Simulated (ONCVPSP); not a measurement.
**Pseudopotential generation for fluorine: ONCV, PBEsol**

Do these settings give a usable potential? It is generated, then checked for transferability, scattering, ghosts and hardness.

The numbers are computed with ONCVPSP 4.0.1.1 (patched build) (PBEsol, scalar-relativistic, spin-unpolarised reference atom).

### 1 Starting point

The settings as typed:

- element: fluorine (F, Z = 9)
- type: optimised norm-conserving Vanderbilt (ONCV)
- frozen core: [He]
- valence charge: 7
- reference configuration: 2s2 2p5
- partial waves: 2s: rc 0.85 bohr, ncon 3, nbas 7, qcut 9.6 1/bohr, 3 projectors, debl 3.2 Ha; 2p: rc 1.05 bohr, ncon 4, nbas 8, qcut 12.9 1/bohr, 2 projectors, debl 2.9 Ha; d scattering state at 0.08 Ha: rc 0.95 bohr, ncon 3, nbas 7, qcut 10.1 1/bohr, 2 projectors, debl 2.6 Ha
- local potential: polynomial inside 0.55 bohr (lpopt 3, dvloc0 0 Ha)
- core correction: Teter function, fcfact 5.25, rcfact 1.3

The outer shells as boxes (Hund's rule for the drawing; the calculation is spin-unpolarised):

```
[He] core
2s [↑↓]
2p [↑↓][↑↓][↑ ]
```

The nodes and maxima of the atom's own shells, from an earlier all-electron run, set the scale for the radii.

All-electron outer shells of the reference configuration (PBEsol, scalar-relativistic, ld1.x):

| shell | level (eV) | outermost node (bohr) | outermost maximum (bohr) |
| --- | --- | --- | --- |
| 1s | -661.16 | – | 0.11 |
| 2s | -29.72 | 0.24 | 0.76 |
| 2p | -11.05 | – | 0.71 |

### 2 The generation run

Contents of F.dat:

```
# ATOM AND REFERENCE CONFIGURATION
# atsym  z   nc   nv     iexc    psfile
  F 9.00    1    2  -116133      upf
#
#   n    l    f
    1    0    2.00
    2    0    2.00
    2    1    5.00
#
# PSEUDOPOTENTIAL AND OPTIMIZATION
# lmax
    2
#
#   l,   rc,      ep,       ncon, nbas, qcut
    0    0.85    0.00    3    7    9.60
    1    1.05    0.00    4    8   12.90
    2    0.95    0.08    3    7   10.10
#
# LOCAL POTENTIAL
# lloc, lpopt,  rc(5),   dvloc0
    4    3    0.55    0.00
#
# VANDERBILT-KLEINMAN-BYLANDER PROJECTORs
# l, nproj, debl
    0    3    3.20
    1    2    2.90
    2    2    2.60
#
# MODEL CORE CHARGE
# icmod, fcfact, rcfact
    3    5.25    1.30
#
# LOG DERIVATIVE ANALYSIS
# epsh1, epsh2, depsh
   -3.00    5.00    0.02
#
# OUTPUT GRID
# rlmax, drl
    6.00    0.01
#
# TEST CONFIGURATIONS
# ncnf
    4
# nvcnf
#   n    l    f
    2
    2    0    2.00
    2    1    4.00
#
    2
    2    0    2.00
    2    1    3.00
#
    2
    2    0    2.00
    2    1    2.00
#
    2
    2    0    2.00
    2    1    4.50
#
```

Run with:

```bash
$ oncvpsp.x < F.dat > F.out
```

The output, F.out (without the consistency checks and plot data):

```text
ONCVPSP  (Optimized Norm-Conservinng Vanderbilt PSeudopotential)
scalar-relativistic version 4.0.1.1, modified

#   n    l    f        energy (Ha)
    1    0    2.00    -2.4297297E+01
    2    0    2.00    -1.0922101E+00
    2    1    5.00    -4.0614829E-01

Reference configufation results
  iterations    20
  all-electron total energy (Ha)   -9.94479506D+01

Begin loop to  construct optimized pseudo wave functions
and semi-local pseudopoentials for all angular momenta

   Wellstate for l =  0  n =  4
     eigenvalue =   2.1078
     asymptotic potential =   2.6078
     half-point radius =  3.1147

   Wellstate for l =  0  n =  5
     eigenvalue =   5.3078
     asymptotic potential =   5.8078
     half-point radius =  2.7027

Calculating optimized projector #   1

 for l=   0

    Fraction of norm inside rc  0.427896
    Optimizing pswf for qcut=   9.62 a_B^-1,  ecut=  46.29 Ha
    Residual kinetic energy error=  2.43D-04 Ha

    Energy error per electron        Cutoff
         Ha          eV             Ha
         0.01000     0.27211       27.73
         0.00100     0.02721       39.28
         0.00010     0.00272       79.84
         0.00001     0.00027      254.19

Calculating optimized projector #   2

 for l=   0

    Fraction of norm inside rc  0.052226
    Optimizing pswf for qcut=   9.62 a_B^-1,  ecut=  46.29 Ha
    Residual kinetic energy error=  1.04D-04 Ha

    Energy error per electron        Cutoff
         Ha          eV             Ha
         0.01000     0.27211       20.59
         0.00100     0.02721       35.69
         0.00010     0.00272       46.58
         0.00001     0.00027      110.64

Calculating optimized projector #   3

 for l=   0

    Fraction of norm inside rc  0.037608
    Optimizing pswf for qcut=   9.62 a_B^-1,  ecut=  46.29 Ha
    Residual kinetic energy error=  2.83D-04 Ha

    Energy error per electron        Cutoff
         Ha          eV             Ha
         0.01000     0.27211       25.74
         0.00100     0.02721       40.12
         0.00010     0.00272       53.03
         0.00001     0.00027      135.42

   Wellstate for l =  1  n =  4
     eigenvalue =   2.4939
     asymptotic potential =   2.9939
     half-point radius =  3.0081

Calculating optimized projector #   1

 for l=   1

    Fraction of norm inside rc  0.561273
    Optimizing pswf for qcut=  12.90 a_B^-1,  ecut=  83.22 Ha
    Residual kinetic energy error=  1.57D-06 Ha

    Energy error per electron        Cutoff
         Ha          eV             Ha
         0.01000     0.27211       44.18
         0.00100     0.02721       57.42
         0.00010     0.00272       67.93
         0.00001     0.00027       76.39

Calculating optimized projector #   2

 for l=   1

    Fraction of norm inside rc  0.070957
    Optimizing pswf for qcut=  12.90 a_B^-1,  ecut=  83.22 Ha
    Residual kinetic energy error=  3.31D-06 Ha

    Energy error per electron        Cutoff
         Ha          eV             Ha
         0.01000     0.27211       41.40
         0.00100     0.02721       56.72
         0.00010     0.00272       68.97
         0.00001     0.00027       78.51

   Wellstate for l =  2  n =  3
     eigenvalue =   0.0800
     asymptotic potential =   0.5800
     half-point radius = 26.8710

   Wellstate for l =  2  n =  4
     eigenvalue =   2.6800
     asymptotic potential =   3.1800
     half-point radius =  2.8730

Calculating optimized projector #   1

 for l=   2

    Fraction of norm inside rc  0.000006
    Optimizing pswf for qcut=  10.09 a_B^-1,  ecut=  50.95 Ha
    Residual kinetic energy error=  9.68D-10 Ha

    Energy error per electron        Cutoff
         Ha          eV             Ha
         0.01000     0.27211        0.08
         0.00100     0.02721        0.31
         0.00010     0.00272        0.79
         0.00001     0.00027        3.74

Calculating optimized projector #   2

 for l=   2

    Fraction of norm inside rc  0.050524
    Optimizing pswf for qcut=  10.09 a_B^-1,  ecut=  50.95 Ha
    Residual kinetic energy error=  2.59D-05 Ha

    Energy error per electron        Cutoff
         Ha          eV             Ha
         0.01000     0.27211       16.78
         0.00100     0.02721       31.09
         0.00010     0.00272       44.31
         0.00001     0.00027       56.79

Construct Vanderbilt / Kleinmman-Bylander projectors

B matrix Hermiticity error, ll=   0
   1   2   -1.9807E-04
   1   3    4.2124E-04
   2   3    9.7357E-05

  Orthonormal projector coefficients  2.2334E+01  8.5254E+00  2.1334E+00

B matrix Hermiticity error, ll=   1
   1   2   -1.6386E-04

  Orthonormal projector coefficients -4.4788E+00 -1.3193E+00

B matrix Hermiticity error, ll=   2
   1   2    2.7437E-07

  Orthonormal projector coefficients -4.9007E+00 -2.4184E+00

Model core correction analysis
  based on d2Exc/dn_idn_j

d2excae - all-electron derivatives

   -5.397148D-02   -4.678444D-02
   -4.678586D-02   -4.581558D-02

d2excps - pseudofunction derivatives with no core correction

   -5.341087D-02   -4.899310D-02
   -4.899401D-02   -4.763778D-02

rms 2nd derivative error    1.829533E-03

rmatch, rhocmatch    0.3218   20.5629

Teter function model core charge with specified parameters

d2excps - pseudofunction derivatives with core correction

   -5.254042D-02   -4.835482D-02
   -4.835562D-02   -4.697667D-02

rms 2nd derivative error    1.442763E-03

Pseudoatom total energy  -24.034552

Diagnostic tests using Vanderbilt-Kleinman-Bylander pseudopotentials
  1 or more projectors used as specified by nproj input data

   l    rcore       rmatch      e in        delta e   norm test  slope test

   0   0.8532584   0.8791652  -1.0922101   0.0000512   1.0000778   1.0003527
   0   0.8532584   0.8791652   2.1077899   0.0001103   1.0002840   1.0002840
   0   0.8532584   0.8791652   5.3077899   0.0000180   1.0004338   1.0004338

   1   1.0519859   1.0839265  -0.4061483  -0.0000099   1.0000502   1.0000675
   1   1.0519859   1.0839265   2.4938517   0.0000016   1.0002080   1.0002080

   2   0.9502639   0.9791160   0.0800000  -0.0000911   1.0000695   1.0000695
   2   0.9502639   0.9791160   2.6800000  -0.0000183   1.0001192   1.0001192

 Testing for bound ghosts
   n   l    E NL Schr. Eq   E Basis Diag.   E Cutoff

   1   0       -1.092159       -1.059973    358.42

   2   1       -0.406158       -0.385467    272.64

 Testing for highly-localized positive-energy ghosts
       l    <radius>/rc     E Basis Diag.   E Cutoff

Test configuration 0

   n   l     f        eae           eps        diff
   1   0  2.0000  -24.29729709
   2   0  2.0000   -1.09221012   -1.09215889    5.12D-05
   2   1  5.0000   -0.40614829   -0.40615818   -9.89D-06

    Total energies and differences
      AE_ref= -9.94479506D+01  AE_tst= -9.94479506D+01  dif=  0.00D+00
      PS_ref= -2.40345524D+01  PS_tst= -2.40345524D+01  dif=  9.59D-14
      PSP excitation error= -9.59D-14

Test configuration 1

   n   l     f        eae           eps        diff
   1   0  2.0000  -25.05871057
   2   0  2.0000   -1.73391728   -1.73421920   -3.02D-04
   2   1  4.0000   -1.03707069   -1.03634189    7.29D-04

    Total energies and differences
      AE_ref= -9.94479506D+01  AE_tst= -9.87380723D+01  dif=  7.10D-01
      PS_ref= -2.40345524D+01  PS_tst= -2.33248785D+01  dif=  7.10D-01
      PSP excitation error=  2.04D-04

Test configuration 2

   n   l     f        eae           eps        diff
   1   0  2.0000  -26.01773783
   2   0  2.0000   -2.48991970   -2.48996777   -4.81D-05
   2   1  3.0000   -1.79621314   -1.79260619    3.61D-03

    Total energies and differences
      AE_ref= -9.94479506D+01  AE_tst= -9.73313756D+01  dif=  2.12D+00
      PS_ref= -2.40345524D+01  PS_tst= -2.19200273D+01  dif=  2.11D+00
      PSP excitation error=  2.05D-03

Test configuration 3

   n   l     f        eae           eps        diff
   1   0  2.0000  -27.15917811
   2   0  2.0000   -3.34176194   -3.33975555    2.01D-03
   2   1  2.0000   -2.66750771   -2.65666552    1.08D-02

    Total energies and differences
      AE_ref= -9.94479506D+01  AE_tst= -9.51084546D+01  dif=  4.34D+00
      PS_ref= -2.40345524D+01  PS_tst= -1.97037619D+01  dif=  4.33D+00
      PSP excitation error=  8.71D-03

Test configuration 4

   n   l     f        eae           eps        diff
   1   0  2.0000  -24.65183087
   2   0  2.0000   -1.39705573   -1.39720328   -1.48D-04
   2   1  4.5000   -0.70409978   -0.70390421    1.96D-04

    Total energies and differences
      AE_ref= -9.94479506D+01  AE_tst= -9.91719592D+01  dif=  2.76D-01
      PS_ref= -2.40345524D+01  PS_tst= -2.37585771D+01  dif=  2.76D-01
      PSP excitation error=  1.61D-05
```

Run time: 4.4 s. Hardware: 1 thread of Neoverse-V1, shared host.

Partial waves on a coarse radial grid (AE all-electron, PS pseudo):

```
r (bohr)    2s AE   2s PS   2p AE   2p PS
   0.053  -0.3914  0.0706  0.0477  0.0222
   0.105  -0.4437  0.1421  0.1497  0.0841
   0.158  -0.3264  0.2192  0.2740  0.1810
   0.210  -0.1370  0.3005  0.3965  0.2984
   0.262   0.0740  0.3875  0.5096  0.4259
   0.315   0.2822  0.4809  0.6103  0.5539
   0.368   0.4687  0.5763  0.6948  0.6695
   0.420   0.6244  0.6684  0.7621  0.7639
   0.473   0.7533  0.7568  0.8154  0.8370
   0.525   0.8516  0.8346  0.8540  0.8859
   0.578   0.9259  0.9024  0.8811  0.9152
   0.630   0.9758  0.9552  0.8971  0.9274
   0.683   1.0071  0.9937  0.9043  0.9275
   0.735   1.0214  1.0153  0.9041  0.9196
   0.788   1.0225  1.0211  0.8977  0.9065
   0.840   1.0128  1.0127  0.8866  0.8907
   0.893   0.9943  0.9943  0.8713  0.8726
   0.945   0.9696  0.9695  0.8532  0.8534
   0.998   0.9393  0.9393  0.8324  0.8324
   1.050   0.9060  0.9059  0.8102  0.8102
   1.102   0.8702  0.8701  0.7868  0.7868
   1.155   0.8321  0.8320  0.7621  0.7621
   1.208   0.7931  0.7930  0.7369  0.7368
   1.260   0.7546  0.7545  0.7118  0.7118
   1.313   0.7155  0.7154  0.6863  0.6863
   1.365   0.6777  0.6777  0.6614  0.6614
```

Densities times 4π (e/bohr³); a dash where the program caps the true core:

```
r (bohr)  pseudo valence  true core  model core
   0.053           4.417          –       102.6
   0.158            10.4          –       68.33
   0.262           17.58      56.06       29.64
   0.368           21.45      9.599       7.427
   0.473           20.78      1.718      0.8765
   0.578           17.41     0.3152     0.01817
   0.683           13.46    0.05921    0.002148
   0.788           9.977    0.01127   0.0003121
   0.893           7.255   0.002171   8.906e-05
   0.998            5.25   0.000424   2.017e-05
   1.102           3.796  8.536e-05   8.585e-06
   1.208           2.722  1.671e-05   2.425e-06
   1.313            1.96  3.383e-06           0
```

### 3 The configuration tests of the same run

Energies count from the reference configuration 2s2 2p5; the error is all-electron less pseudo.

| valence configuration | charge | ΔE all-electron (eV) | error AE − PS (meV) |
| --- | --- | --- | --- |
| 2s2 2p4 | +1 | 19.317 | +5.6 |
| 2s2 2p3 | +2 | 57.595 | +56 |
| 2s2 2p2 | +3 | 118.084 | +237 |
| 2s2 2p4.5 | +0.5 | 7.510 | +0.4 |

### 4 Does it scatter like the atom?

Taken from the files of the generation run. The phase is arctan(r·R′/R) of the radial function R, unwrapped, with energies in Ha. A pole is an energy at which the radial function vanishes at the test radius. The pseudo phase is shifted by a multiple of π to meet the all-electron one at the reference energy. Levels narrower than the energy grid can be missing from the poles. The last column is the largest difference on the grid between −0.5 and +0.5 Ha.

| channel | radius (bohr) | reference (Ha) | poles AE | poles PS | window around the reference with phases within 0.05 rad (Ha) | largest difference near zero (rad) |
| --- | --- | --- | --- | --- | --- | --- |
| s | 0.86 | -1.09 | none | none | the whole range | 0.000 |
| p | 1.06 | -0.41 | 1.71 | 1.71 | the whole range | 0.000 |
| d | 0.96 | 0.08 | none | none | the whole range | 0.000 |

Phases (rad) along the scan:

```
E (Ha)    s AE    s PS    p AE    p PS
 -2.98  -0.142  -0.142   0.775   0.775
 -2.54  -0.357  -0.357   0.613   0.613
 -2.10  -0.558  -0.557   0.371   0.371
 -1.66  -0.732  -0.732   0.021   0.021
 -1.22  -0.876  -0.876  -0.399  -0.399
 -0.78  -0.994  -0.994  -0.774  -0.774
 -0.34  -1.090  -1.090  -1.044  -1.044
  0.10  -1.169  -1.169  -1.227  -1.227
  0.54  -1.234  -1.234  -1.355  -1.355
  0.98  -1.289  -1.289  -1.451  -1.451
  1.42  -1.336  -1.336  -1.527  -1.527
  1.86  -1.376  -1.376  -1.592  -1.592
  2.30  -1.411  -1.411  -1.650  -1.650
  2.74  -1.443  -1.443  -1.706  -1.706
  3.18  -1.471  -1.471  -1.763  -1.763
  3.62  -1.497  -1.497  -1.825  -1.825
  4.06  -1.520  -1.520  -1.895  -1.895
  4.50  -1.542  -1.542  -1.982  -1.981
  4.94  -1.563  -1.563  -2.093  -2.093
```

### 5 Plane-wave cutoff and ghosts

From the same output: the cutoffs (Ha) at which the residual kinetic energy of the hardest occupied pseudo-wave falls to 1 and 0.1 mHa per electron are 57 Ha and 80 Ha.

The program's own ghost test: no bound ghost flagged; no localised positive-energy state flagged.

Cutoff (Ha) at which the first wave of each channel reaches a given error (Ha per electron):

```
  error      s     p    d
1.0e-02   27.7  44.2  0.1
3.2e-03   33.9  51.4  0.2
1.0e-03   39.3  57.4  0.3
3.2e-04   44.8  63.2  0.4
1.0e-04   79.8  67.9  0.8
3.2e-05  180.9  72.7  1.7
1.0e-05  254.2  76.4  3.7
```

### 6 Summary of results

| quantity | value |
| --- | --- |
| cutoffs for 1 and 0.1 mHa per electron, occupied waves | 57 Ha and 80 Ha |
| bound ghosts | none found |
| GHOST(+) flags | none at low energy |
| largest test error (AE − PS) | +237 meV, for 2s2 2p2 |
| largest phase difference near zero energy, channels read | 0.000 rad |
| rms error of d²Exc/dn², without and with the model core | 1.83 and 1.44 mHa |

What this shows: The worst unpolarised test, 2s2 2p2, is off by 237 meV on 118.1 eV; by total energies transferability rates as fair for so large an energy. That test lies far up in energy; among those under 40 eV, nearer to bonding, the largest error is 5.6 meV. It counts as hard, with 57 Ha needed at the looser tolerance. At the looser tolerance the 2p wave is the slowest; 2s needs 39 Ha. No bound ghost shows below the valence levels. Near zero energy the phases of the channels with partial waves agree within 0.001 rad. All of this concerns the isolated atom, not yet a solid.
